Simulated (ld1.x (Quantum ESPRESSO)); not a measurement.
**Pseudopotential generation for Tb: TM, PBE**

Do these settings give a usable potential? It is generated, then checked for transferability, scattering, ghosts and hardness.

Program: ld1.x (Quantum ESPRESSO) 7.5. Reference atom: PBE, scalar-relativistic, spherical and spin-unpolarised. All values are calculated.

## (1) The atom and the settings

The settings as typed:

```
element                 : terbium (Tb, Z = 65)
type                    : norm-conserving Troullier–Martins (Kleinman–Bylander form)
frozen core             : [Kr] 4d10 5s2
valence charge          : 17
reference configuration : 4f9 5p6 5d0 6s2 6p0
partial waves           : 6s (bound): rc 3.30 bohr; 5p (bound): rc 2.30 bohr; 5d (bound, empty): rc 2.45 bohr; 4f (bound): rc 1.45 bohr
local potential         : all-electron potential smoothed inside 1.50 bohr (lloc = -1)
core correction         : Bessel-smoothed model core, default radius (core density twice the valence density)
```

The outer shells as boxes (Hund's rule for the drawing; the calculation is spin-unpolarised):

```
[Kr] core
4d [↑↓][↑↓][↑↓][↑↓][↑↓]
5s [↑↓]
4f [↑↓][↑↓][↑ ][↑ ][↑ ][↑ ][↑ ]
5p [↑↓][↑↓][↑↓]
5d [  ][  ][  ][  ][  ]
6s [↑↓]
6p [  ][  ][  ]
```

## (2) The generation run

Contents of Tb.in:

```
 &input
   title='Tb', zed=65., rel=1, dft='PBE', iswitch=3,
   config='[Xe] 4f9 5d0 6s2 6p0',
   nld=4, rlderiv=3.60, eminld=-4.0, emaxld=5.0, deld=0.02
 /
 &inputp
   pseudotype=2, tm=.true., lloc=-1, rcloc=1.50,
   nlcc=.true., new_core_ps=.true.,
   file_pseudopw='Tb.UPF', file_wfcaegen='ae.wfc', file_wfcncgen='nc.wfc', file_beta='beta', file_chi='chi'
 /
4
6S  1  0   2.00   0.00  3.30  3.30  0.0
5P  2  1   6.00   0.00  2.30  2.30  0.0
5D  3  2   0.00   0.00  2.45  2.45  0.0
4F  4  3   9.00   0.00  1.45  1.45  0.0
 &test
   configts(1)='4f9 5p6 5d0 6s2 6p0'
 /
```

On the command line:

```console
ld1.x < Tb.in > Tb.out
```

Output in Tb.out (without the banner and most projector matrices):

```text
     Program LD1 v.7.5
     --------------------------- All-electron run ----------------------------

     Tb
     scalar relativistic calculation

     atomic number is 65.00
     dft =PBE   lsd =0 sic =0 latt =0  beta=0.20 tr2=1.0E-14
     Exchange-correlation= PBE
                           (   1   4   3   4   0   0   0)
     mesh =1263 r(mesh) =  99.54529 a.u. xmin = -7.00 dx = 0.01250
     1 Ry =  13.60569312 eV, c = 137.03599908

     n l     nl                  e(Ry)          e(Ha)          e(eV)
     1 0     1S 1( 2.00)     -3811.8057     -1905.9029    -51862.2592
     2 0     2S 1( 2.00)      -631.8709      -315.9354     -8597.0414
     2 1     2P 1( 6.00)      -561.4285      -280.7143     -7638.6239
     3 0     3S 1( 2.00)      -140.1452       -70.0726     -1906.7726
     3 1     3P 1( 6.00)      -118.4253       -59.2126     -1611.2582
     4 0     4S 1( 2.00)       -27.7556       -13.8778      -377.6348
     4 1     4P 1( 6.00)       -20.6065       -10.3033      -280.3658
     3 2     3D 1(10.00)       -90.1443       -45.0722     -1226.4764
     5 0     5S 1( 2.00)        -3.4900        -1.7450       -47.4834
     5 1     5P 1( 6.00)        -1.8249        -0.9125       -24.8292
     4 2     4D 1(10.00)       -10.7983        -5.3992      -146.9188
     4 3     4F 1( 9.00)        -0.2226        -0.1113        -3.0293
     5 2     5D 1( 0.00)        -0.0956        -0.0478        -1.3001
     6 0     6S 1( 2.00)        -0.2723        -0.1361        -3.7045
     6 1     6P 1( 0.00)        -0.0861        -0.0431        -1.1719

     final scf error:  9.3E-15 reached in  29 iterations

     Etot =  -23417.890058 Ry,  -11708.945029 Ha, -318616.625721 eV

     Ekin =   25206.987023 Ry,   12603.493512 Ha,  342958.529995 eV
     Encl =  -57232.422066 Ry,  -28616.211033 Ha, -778686.771319 eV
     Eh   =    9119.289929 Ry,    4559.644965 Ha,  124074.260275 eV
     Exc  =    -511.744945 Ry,    -255.872472 Ha,   -6962.644673 eV

     normalization and overlap integrals

     s(1S/1S) =  1.000000  <r> =   0.0215  <r2> =    0.0006  r(max) =   0.0136
     s(2S/2S) =  1.000000  <r> =   0.0915  <r2> =    0.0099  r(max) =   0.0772
     s(2P/2P) =  1.000000  <r> =   0.0809  <r2> =    0.0080  r(max) =   0.0632
     s(3S/3S) =  1.000000  <r> =   0.2393  <r2> =    0.0655  r(max) =   0.2205
     s(3P/3P) =  1.000000  <r> =   0.2381  <r2> =    0.0657  r(max) =   0.2150
     s(4S/4S) =  1.000000  <r> =   0.5414  <r2> =    0.3309  r(max) =   0.5031
     s(4P/4P) =  1.000000  <r> =   0.5736  <r2> =    0.3743  r(max) =   0.5289
     s(3D/3D) =  1.000000  <r> =   0.2165  <r2> =    0.0551  r(max) =   0.1761
     s(5S/5S) =  1.000000  <r> =   1.3267  <r2> =    1.9829  r(max) =   1.1772
     s(5P/5P) =  1.000000  <r> =   1.5733  <r2> =    2.8232  r(max) =   1.3507
     s(4D/4D) =  1.000000  <r> =   0.6238  <r2> =    0.4517  r(max) =   0.5491
     s(4F/4F) =  1.000000  <r> =   0.9101  <r2> =    1.1651  r(max) =   0.5561
     s(5D/5D) =  1.000000  <r> =   3.4626  <r2> =   15.4701  r(max) =   2.1183
     s(6S/6S) =  1.000000  <r> =   4.1636  <r2> =   19.7612  r(max) =   3.5364
     s(6P/6P) =  1.000000  <r> =   5.9742  <r2> =   41.2636  r(max) =   4.8337

     ------------------------ End of All-electron run ------------------------

     --------------------- Generating NC pseudopotential ---------------------

      Generating local potential from pseudized AE potential:
      Matching radius rcloc =   1.5000

      Local pseudo, rcloc= 1.493 Estimated cut-off energy=    11.20 Ry

      Computing core charge for nlcc:

       r > 0.81 : true rho core
      Core charge pseudized with two Bessel functions
      Integrated core pseudo-charge :  27.59

      Wfc   6S  rcut= 3.322  Using Troullier-Martins method

      Wfc   5P  rcut= 2.283  Using Troullier-Martins method

      Wfc   5D  rcut= 2.461  Using Troullier-Martins method

      Wfc   4F  rcut= 1.456  Using Troullier-Martins method

     ------------------- End of pseudopotential generation -------------------

     [... the all-electron block is printed once more ...]


     Computing logarithmic derivative in   3.60342
     Computing logarithmic derivative in   3.60342
     Computing the partial wave expansion
     R is outside the sphere for l=    0 j= 0.00
     R is outside the sphere for l=    1 j= 0.00
     R is outside the sphere for l=    2 j= 0.00
     R is outside the sphere for l=    3 j= 0.00

     ---------------------- Testing the pseudopotential ----------------------

     Tb
     scalar relativistic calculation

     atomic number is 65.00   valence charge is 17.00
     dft =PBE   lsd =0 sic =0 latt =0  beta=0.20 tr2=1.0E-14
     mesh =1263 r(mesh) =  99.54529 xmin = -7.00 dx = 0.01250

     n l     nl             e AE (Ry)        e PS (Ry)    De AE-PS (Ry)
     4 3     4F   1( 9.00)       -0.22265       -0.22265       -0.00000
     2 1     5P   1( 6.00)       -1.82491       -1.82491        0.00000
     3 2     5D   1( 0.00)       -0.09556       -0.09556       -0.00000
     1 0     6S   1( 2.00)       -0.27228       -0.27228        0.00000
     3 1     6P   1( 0.00)       -0.08613       -0.08823        0.00210

     eps = 3.2E-15  iter =  8

     Etot =  -23417.890058 Ry,  -11708.945029 Ha, -318616.625721 eV
     Etotps =  -297.159157 Ry,    -148.579578 Ha,   -4043.056298 eV

     Ekin =     250.463573 Ry,     125.231787 Ha,    3407.730518 eV
     Encl =    -491.235733 Ry,    -245.617866 Ha,   -6683.602630 eV
     Ehrt =     189.455785 Ry,      94.727893 Ha,    2577.677277 eV
     Ecxc =    -133.293485 Ry,     -66.646742 Ha,   -1813.550251 eV
     (Ecc =     -97.716490 Ry,     -48.858245 Ha,   -1329.500578 eV)
     Epseu=    -112.549298 Ry,     -56.274649 Ha,   -1531.311212 eV

     ---------------------- End of pseudopotential test ----------------------
```

Wall time 3.1 s (1 thread of Neoverse-V1, shared host). (Generation and the later configuration tests together.)

Partial waves on a coarse radial grid (AE all-electron, PS pseudo):

| r (bohr) | 4f AE | 4f PS | 5p AE | 5p PS |
| --- | --- | --- | --- | --- |
| 0.165 | 0.2715 | 0.0298 | 0.3055 | 0.0317 |
| 0.330 | 0.8179 | 0.3309 | -0.2417 | 0.1222 |
| 0.495 | 1.0522 | 0.8993 | -0.4396 | 0.2585 |
| 0.660 | 1.0364 | 1.2144 | -0.0791 | 0.4207 |
| 0.825 | 0.9245 | 1.1120 | 0.3639 | 0.5850 |
| 0.990 | 0.7942 | 0.8726 | 0.6854 | 0.7275 |
| 1.155 | 0.6732 | 0.6874 | 0.8596 | 0.8284 |
| 1.320 | 0.5684 | 0.5689 | 0.9176 | 0.8765 |
| 1.485 | 0.4801 | 0.4801 | 0.8983 | 0.8713 |
| 1.650 | 0.4064 | 0.4064 | 0.8340 | 0.8221 |
| 1.815 | 0.3453 | 0.3453 | 0.7476 | 0.7442 |
| 1.980 | 0.2946 | 0.2946 | 0.6541 | 0.6536 |
| 2.145 | 0.2525 | 0.2525 | 0.5624 | 0.5624 |
| 2.310 | 0.2174 | 0.2174 | 0.4775 | 0.4775 |
| 2.475 | 0.1882 | 0.1882 | 0.4016 | 0.4016 |
| 2.640 | 0.1637 | 0.1637 | 0.3354 | 0.3354 |
| 2.805 | 0.1430 | 0.1430 | 0.2785 | 0.2785 |
| 2.970 | 0.1255 | 0.1255 | 0.2303 | 0.2303 |
| 3.135 | 0.1107 | 0.1107 | 0.1898 | 0.1898 |
| 3.300 | 0.0980 | 0.0980 | 0.1561 | 0.1561 |
| 3.465 | 0.0872 | 0.0872 | 0.1281 | 0.1281 |
| 3.630 | 0.0777 | 0.0777 | 0.1049 | 0.1049 |
| 3.795 | 0.0695 | 0.0695 | 0.0858 | 0.0858 |
| 3.960 | 0.0623 | 0.0623 | 0.0700 | 0.0700 |
| 4.125 | 0.0560 | 0.0560 | 0.0571 | 0.0571 |
| 4.290 | 0.0503 | 0.0503 | 0.0465 | 0.0465 |

## (3) Configuration tests

Contents of Tb.test.in:

```
 &input
   title='Tb', zed=65., rel=1, dft='PBE', iswitch=2,
   config='[Xe] 4f9 5d0 6s2 6p0'
 /
 &test
   file_pseudo='Tb.UPF', nconf=8,
   configts(1)='4f9 5p6 5d0 6s2 6p0',
   configts(2)='4f9 5p6 5d0 6s1 6p0',
   configts(3)='4f9 5p6 5d0 6s0 6p0',
   configts(4)='4f8 5p6 5d0 6s0 6p0',
   configts(5)='4f9 5p6 5d0.5 6s1.5 6p0',
   configts(6)='4f9 5p6 5d0 6s1.5 6p0',
   configts(7)='4f9 5p6 5d0 6s1 6p1',
   configts(8)='4f8 5p6 5d1 6s2 6p0'
 /
```

On the command line:

```console
ld1.x < Tb.test.in > Tb.test.out
```

Tb.test.out, the pseudopotential blocks, each with the warnings that came before it:

```text
     ---------------------- Testing the pseudopotential ----------------------

     Tb
     scalar relativistic calculation

     atomic number is 65.00   valence charge is 17.00
     dft =PBE   lsd =0 sic =0 latt =0  beta=0.20 tr2=1.0E-14
     mesh =1263 r(mesh) =  99.54529 xmin = -7.00 dx = 0.01250

     n l     nl             e AE (Ry)        e PS (Ry)    De AE-PS (Ry)
     4 3     4F   1( 9.00)       -0.22265       -0.22265       -0.00000
     2 1     5P   1( 6.00)       -1.82491       -1.82491        0.00000
     3 2     5D   1( 0.00)       -0.09556       -0.09556       -0.00000
     1 0     6S   1( 2.00)       -0.27228       -0.27228        0.00000
     3 1     6P   1( 0.00)       -0.08613       -0.08823        0.00210

     eps = 8.4E-15  iter =  6

     Etot =  -23417.890058 Ry,  -11708.945029 Ha, -318616.625721 eV
     Etotps =  -297.159155 Ry,    -148.579577 Ha,   -4043.056271 eV

     Ekin =     250.463576 Ry,     125.231788 Ha,    3407.730555 eV
     Encl =    -491.235732 Ry,    -245.617866 Ha,   -6683.602625 eV
     Ehrt =     189.455785 Ry,      94.727893 Ha,    2577.677272 eV
     Ecxc =    -133.293485 Ry,     -66.646742 Ha,   -1813.550251 eV
     (Ecc =     -97.716490 Ry,     -48.858245 Ha,   -1329.500578 eV)
     Epseu=    -112.549299 Ry,     -56.274649 Ha,   -1531.311222 eV

     ---------------------- End of pseudopotential test ----------------------

     BEWARE! Errors in PS-KS equations
     Warning: n=1, l=0 expected 0 nodes, found 1
     Warning: n=2, l=1 expected 0 nodes, found 1
     Warning: n=4, l=3 expected 0 nodes, found 1
     ---------------------- Testing the pseudopotential ----------------------

     Tb
     [...]
     n l     nl             e AE (Ry)        e PS (Ry)    De AE-PS (Ry)
     4 3     4F   1( 9.00)       -0.68946       -1.22152        0.53207  !
     2 1     5P   1( 6.00)       -2.29533       -2.83638        0.54106  !
     3 2     5D   1( 0.00)       -0.51132       -0.66472        0.15340  !
     1 0     6S   1( 1.00)       -0.64230       -0.64654        0.00424
     3 1     6P   1( 0.00)       -0.39677       -0.33933       -0.05743  !

     eps = 1.0E-14  iter = 67

     Etot =  -23417.437082 Ry,  -11708.718541 Ha, -318610.462666 eV
     Etotps =  -296.504288 Ry,    -148.252144 Ha,   -4034.146347 eV
     dEtot_ae =       0.452976 Ry
     dEtot_ps =       0.654867 Ry,   Delta E=      -0.201891 Ry

     [...]
     ---------------------- End of pseudopotential test ----------------------

     ---------------------- Testing the pseudopotential ----------------------

     Tb
     [...]
     n l     nl             e AE (Ry)        e PS (Ry)    De AE-PS (Ry)
     4 3     4F   1( 9.00)       -1.23653       -1.22152       -0.01500  !
     2 1     5P   1( 6.00)       -2.84375       -2.83638       -0.00736  !
     3 2     5D   1( 0.00)       -0.99868       -0.99756       -0.00113
     1 0     6S   1( 0.00)       -1.05344       -1.19971        0.14626  !
     3 1     6P   1( 0.00)       -0.73916       -0.74859        0.00942  !

     eps = 1.6E-15  iter =  9

     Etot =  -23416.590081 Ry,  -11708.295041 Ha, -318598.938634 eV
     Etotps =  -295.857750 Ry,    -147.928875 Ha,   -4025.349760 eV
     dEtot_ae =       1.299977 Ry
     dEtot_ps =       1.301405 Ry,   Delta E=      -0.001428 Ry

     [...]
     ---------------------- End of pseudopotential test ----------------------

     ---------------------- Testing the pseudopotential ----------------------

     Tb
     [...]
     n l     nl             e AE (Ry)        e PS (Ry)    De AE-PS (Ry)
     4 3     4F   1( 8.00)       -2.51531       -2.49444       -0.02087  !
     2 1     5P   1( 6.00)       -3.87641       -3.87866        0.00226
     3 2     5D   1( 0.00)       -1.82132       -1.81769       -0.00364
     1 0     6S   1( 0.00)       -1.67715       -1.67715        0.00000
     3 1     6P   1( 0.00)       -1.27135       -1.30205        0.03070  !

     eps = 2.3E-15  iter = 14

     Etot =  -23414.730380 Ry,  -11707.365190 Ha, -318573.636102 eV
     Etotps =  -294.017867 Ry,    -147.008934 Ha,   -4000.316874 eV
     dEtot_ae =       3.159679 Ry
     dEtot_ps =       3.141288 Ry,   Delta E=       0.018391 Ry

     [...]
     ---------------------- End of pseudopotential test ----------------------

     ---------------------- Testing the pseudopotential ----------------------

     Tb
     [...]
     n l     nl             e AE (Ry)        e PS (Ry)    De AE-PS (Ry)
     4 3     4F   1( 9.00)       -0.18834       -0.18578       -0.00256
     2 1     5P   1( 6.00)       -1.79003       -1.78882       -0.00121
     3 2     5D   1( 0.50)       -0.07886       -0.07882       -0.00004
     1 0     6S   1( 1.50)       -0.26123       -0.26173        0.00051
     3 1     6P   1( 0.00)       -0.08257       -0.08448        0.00191

     eps = 4.0E-15  iter = 13

     Etot =  -23417.800269 Ry,  -11708.900135 Ha, -318615.404078 eV
     Etotps =  -297.069135 Ry,    -148.534567 Ha,   -4041.831482 eV
     dEtot_ae =       0.089789 Ry
     dEtot_ps =       0.090020 Ry,   Delta E=      -0.000231 Ry

     [...]
     ---------------------- End of pseudopotential test ----------------------

     ---------------------- Testing the pseudopotential ----------------------

     Tb
     [...]
     n l     nl             e AE (Ry)        e PS (Ry)    De AE-PS (Ry)
     4 3     4F   1( 9.00)       -0.44488       -0.44091       -0.00397
     2 1     5P   1( 6.00)       -2.04906       -2.04613       -0.00293
     3 2     5D   1( 0.00)       -0.29307       -0.29191       -0.00116
     1 0     6S   1( 1.50)       -0.45114       -0.45076       -0.00038
     3 1     6P   1( 0.00)       -0.23475       -0.23755        0.00280

     eps = 2.2E-15  iter =  9

     Etot =  -23417.709843 Ry,  -11708.854922 Ha, -318614.173770 eV
     Etotps =  -296.978967 Ry,    -148.489484 Ha,   -4040.604691 eV
     dEtot_ae =       0.180215 Ry
     dEtot_ps =       0.180188 Ry,   Delta E=       0.000027 Ry

     [...]
     ---------------------- End of pseudopotential test ----------------------

     ---------------------- Testing the pseudopotential ----------------------

     Tb
     [...]
     n l     nl             e AE (Ry)        e PS (Ry)    De AE-PS (Ry)
     4 3     4F   1( 9.00)       -0.32500       -0.31243       -0.01257  !
     2 1     5P   1( 6.00)       -1.92982       -1.92151       -0.00831  !
     3 2     5D   1( 0.00)       -0.17041       -0.16690       -0.00351
     1 0     6S   1( 1.00)       -0.32952       -0.32779       -0.00173
     3 1     6P   1( 1.00)       -0.13148       -0.13233        0.00085

     eps = 8.9E-15  iter = 19

     Etot =  -23417.697965 Ry,  -11708.848982 Ha, -318614.012157 eV
     Etotps =  -296.969358 Ry,    -148.484679 Ha,   -4040.473957 eV
     dEtot_ae =       0.192093 Ry
     dEtot_ps =       0.189797 Ry,   Delta E=       0.002297 Ry

     [...]
     ---------------------- End of pseudopotential test ----------------------

     BEWARE! Errors in PS-KS equations
     Warning: n=3, l=1 expected 1 nodes, found 4
     Warning: n=3, l=2 expected 0 nodes, found 1
     ---------------------- Testing the pseudopotential ----------------------

     Tb
     [...]
     n l     nl             e AE (Ry)        e PS (Ry)    De AE-PS (Ry)
     4 3     4F   1( 8.00)       -0.65926       -0.01267       -0.64660  !
     2 1     5P   1( 6.00)       -2.04978       -0.03675       -2.01303  !
     3 2     5D   1( 1.00)       -0.17811       -0.00326       -0.17485  !
     1 0     6S   1( 2.00)       -0.30826       -0.09248       -0.21578  !
     3 1     6P   1( 0.00)       -0.09790       -0.09790        0.00000

     eps = 5.2E-16  iter = 27

     Etot =  -23417.588581 Ry,  -11708.794291 Ha, -318612.523920 eV
     Etotps =   -98.226552 Ry,     -49.113276 Ha,   -1336.440326 eV
     dEtot_ae =       0.301477 Ry
     dEtot_ps =     198.932603 Ry,   Delta E=    -198.631126 Ry

     [...]
     ---------------------- End of pseudopotential test ----------------------
```

2 tests gave no usable energy difference (4f9 5p6 5d0 6s1 6p0; 4f8 5p6 5d1 6s2 6p0).

Excitation and ionisation energies from 4f9 5p6 5d0 6s2 6p0, with the error of the potential.

| valence configuration | charge | ΔE all-electron (eV) | error AE − PS (meV) |
| --- | --- | --- | --- |
| 4f9 5p6 5d0 6s0 6p0 | +2 | 17.687 | -19 |
| 4f8 5p6 5d0 6s0 6p0 | +3 | 42.990 | +250 |
| 4f9 5p6 5d0.5 6s1.5 6p0 | 0 | 1.222 | -3.1 |
| 4f9 5p6 5d0 6s1.5 6p0 | +0.5 | 2.452 | +0.4 |
| 4f9 5p6 5d0 6s1 6p1 | 0 | 2.614 | +31 |

## (4) Does it scatter like the atom?

Taken from the files of the generation run. The phase is arctan(r·u′/u) with u = r·R, unwrapped, with energies in Ry. A pole is an energy at which the radial function vanishes at the test radius. The pseudo phase is shifted by a multiple of π to meet the all-electron one at the reference energy. Levels narrower than the energy grid can be missing from the poles. The last column is the largest difference on the grid between −1 and +1 Ry.

```tsv
channel	radius (bohr)	reference (Ry)	poles AE	poles PS	window around the reference with phases within 0.05 rad (Ry)	largest difference near zero (rad)
s	3.60	-0.27	-3.49, 0.95	0.40, 1.31	-3.5 to 0.2	3.035
p	3.60	-1.82	-1.79, 1.86	-1.79, 1.69	below 0.1	0.114
d	3.60	-0.10	0.29, 3.57	0.29, 3.46	below 1.5	0.002
f	3.60	-0.22	-0.21, 2.35	-0.21, 2.40	below 3.4	0.009
```

Phases (rad) along the scan:

| E (Ry) | s AE | s PS | d AE | d PS |
| --- | --- | --- | --- | --- |
| -4.00 | 1.418 | -1.722 | 1.431 | 1.431 |
| -3.52 | 1.348 | -1.734 | 1.421 | 1.421 |
| -3.04 | -1.744 | -1.749 | 1.410 | 1.410 |
| -2.56 | -1.766 | -1.770 | 1.395 | 1.395 |
| -2.08 | -1.797 | -1.800 | 1.374 | 1.374 |
| -1.60 | -1.845 | -1.849 | 1.344 | 1.344 |
| -1.12 | -1.938 | -1.944 | 1.291 | 1.291 |
| -0.64 | -2.217 | -2.225 | 1.163 | 1.163 |
| -0.16 | -3.701 | -3.706 | -0.064 | -0.064 |
| 0.32 | -4.504 | -4.598 | -1.591 | -1.591 |
| 0.80 | -4.680 | -7.715 | -1.806 | -1.808 |
| 1.28 | -4.770 | -7.849 | -2.138 | -2.153 |
| 1.76 | -4.849 | -7.921 | -3.648 | -3.718 |
| 2.24 | -4.960 | -7.990 | -4.417 | -4.436 |
| 2.72 | -5.246 | -8.095 | -4.590 | -4.602 |
| 3.20 | -6.670 | -8.370 | -4.670 | -4.681 |
| 3.68 | -7.508 | -9.819 | -4.724 | -4.737 |
| 4.16 | -7.686 | -10.662 | -4.771 | -4.790 |
| 4.64 | -7.762 | -10.835 | -4.825 | -4.864 |

## (5) Plane-wave convergence, by spherical Bessel functions

A separate test, outside the generator: the pseudo-atom's Hamiltonian at the reference potential is diagonalised in spherical Bessel functions j_l(qr) that vanish at 20 bohr, with q² up to the cutoff.

All-electron valence levels (Ry): 6s -0.2723, 5p -1.8249, 6p -0.0861, 5d -0.0956, 4f -0.2226. The lowest levels of each channel (Ry) by cutoff; the last column sums, over occupied levels, occupation times the distance from the level at 400 Ry. A positive value at high cutoff is not a bound level.

| cutoff (Ry) | s #1 | s #2 | p #1 | p #2 | d #1 | f #1 | Σ f·Δε (mRy) |
| --- | --- | --- | --- | --- | --- | --- | --- |
| 8 | -7.1262 | -0.2718 | -1.7357 | -0.0795 | -0.0629 | 0.0939 | 3384.5 |
| 25 | -10.4850 | -0.2723 | -1.8246 | -0.0880 | -0.0955 | 0.0939 | 2850.4 |
| 50 | -10.7765 | -0.2723 | -1.8249 | -0.0882 | -0.0955 | 0.0939 | 2848.3 |
| 100 | -10.7815 | -0.2723 | -1.8249 | -0.0882 | -0.0955 | 0.0937 | 2847.1 |
| 180 | -10.7815 | -0.2723 | -1.8249 | -0.0882 | -0.0955 | -0.2201 | 22.8 |
| 200 | -10.7815 | -0.2723 | -1.8249 | -0.0882 | -0.0955 | -0.2221 | 4.9 |
| 300 | -10.7815 | -0.2723 | -1.8249 | -0.0882 | -0.0955 | -0.2225 | 0.8 |
| 400 | -10.7815 | -0.2723 | -1.8249 | -0.0882 | -0.0955 | -0.2226 | 0.0 |

The sum stays within 10 mRy from 200 Ry and within 1 mRy from 300 Ry. The sum leaves out empty levels, which can need more. Ghost test: ghost state, bound below the all-electron valence or empty levels of the same l: s at -146.7 eV.

## (6) Results

```
                                                quantity                                                 value
               cutoffs for 10 and 1 mRy, occupied levels                                     200 Ry and 300 Ry
                                            bound ghosts                                       s at -146.69 eV
                            largest test error (AE − PS)  +250 meV, for 4f8 5p6 5d0 6s0 6p0 (2 tests unsolved)
largest phase difference near zero energy, channels read                                             3.035 rad
```

In words: A bound ghost (s) makes it unfit for use: electrons can fall into a state that the atom doesn't have. The worst unpolarised test, 4f8 5p6 5d0 6s0 6p0, is off by 250 meV on 43.0 eV; by total energies transferability rates as poor. Of the tests 2 gave no usable energy difference, which is a warning in itself. By its cutoff, 200 Ry for the looser tolerance, it is very hard. The slowest occupied level is 4f: taken alone it needs 200 Ry to come within 1 mRy, against 21 Ry for 5p. Near zero energy the largest phase difference among the channels read is 3.03 rad, in the s channel. A step near π is an extra or missing state, not a misfit of shape. The pseudo curves have a pole with no partner nearby in the atom's: s at 0.40 Ry. At positive energy that is a spurious or a displaced resonance. All of this concerns the isolated atom, not yet a solid.
